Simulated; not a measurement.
# Fe2As: the cost of one run

Method: DFT PBE with spin–orbit coupling, plane waves, PAW (the target; the first runs use scalar-relativistic PBE).

5 further runs of the same task are left out: 5 that didn't finish.

### Step 1. The system as given

It takes space group P4/nmm (No. 129, tetragonal). The conventional cell has a = 3.639 Å, b = 3.639 Å, c = 5.993 Å, α = 90.00°, β = 90.00°, γ = 90.00°. Fe (site symmetry -4m2) is surrounded by 4 As at 2.42 Å and 8 Fe at 2.57 to 2.69 Å. Fe (site symmetry 4mm) has 5 As at 2.43 to 2.60 Å and 4 Fe at 2.69 Å in its first shell of neighbours. As (site symmetry 4mm) has 9 Fe at 2.42 to 2.60 Å in its first shell of neighbours.

As a file:

```cif
data_structure
_symmetry_space_group_name_H-M 'P 1'
_symmetry_Int_Tables_number 1
_cell_length_a 3.6390
_cell_length_b 3.6390
_cell_length_c 5.9928
_cell_angle_alpha 90.000
_cell_angle_beta 90.000
_cell_angle_gamma 90.000
_cell_volume 79.36
loop_
_atom_site_label
_atom_site_type_symbol
_atom_site_fract_x
_atom_site_fract_y
_atom_site_fract_z
_atom_site_occupancy
Fe1 Fe 0.00000 0.00000 0.00000 1
Fe2 Fe 0.50000 0.50000 0.00000 1
Fe3 Fe 0.00000 0.50000 0.33000 1
Fe4 Fe 0.50000 0.00000 0.67000 1
As1 As 0.00000 0.50000 0.73500 1
As2 As 0.50000 0.00000 0.26500 1
```

Starting moments: Fe 2.50 μB.

### Step 2. Relaxing cell and atoms (PBE, 6×6×4 mesh)

Input file input.yaml:

```yaml
crystal:
  lattice:
    - [3.6390499224, 0.0, 0.0]
    - [0.0, 3.6390499224, 0.0]
    - [0.0, 0.0, 5.9928439996]
  atoms:
    - { symbol: Fe, position: [0.0, 0.0, 0.0], spin: 2.5 }
    - { symbol: Fe, position: [0.5, 0.5, 0.0], spin: 2.5 }
    - { symbol: Fe, position: [0.0, 0.5, 0.33], spin: 2.5 }
    - { symbol: Fe, position: [0.5, 0.0, 0.67], spin: 2.5 }
    - { symbol: As, position: [0.0, 0.5, 0.735] }
    - { symbol: As, position: [0.5, 0.0, 0.265] }
basis:
  ecutwfc: 420
  ecutrho_ratio: 4
kpoints:
  mp_grid: { grid: [6, 6, 4] }
hamiltonian:
  xc: pbe
scf:
  occupations: { method: gaussian, width: 0.05 }
output:
  forces: true
  stress: true
  eigenvalues: true
  populations: true
magnetization:
  spin_polarized: true
relax:
  f_tol: 0.03
  max_steps: 60
  cell: { stress_tol: 0.3 }
```

Launch:

```bash
$ dft run input.yaml --threads 4 --pin off --max-ram 7168MiB --backend cpu --events-out ev --progress --plain --runs-dir out
```

What time and memory should one allow on 4 threads of Arm Neoverse V2, shared host?

About 49 s, with a peak of 0.61 GiB.
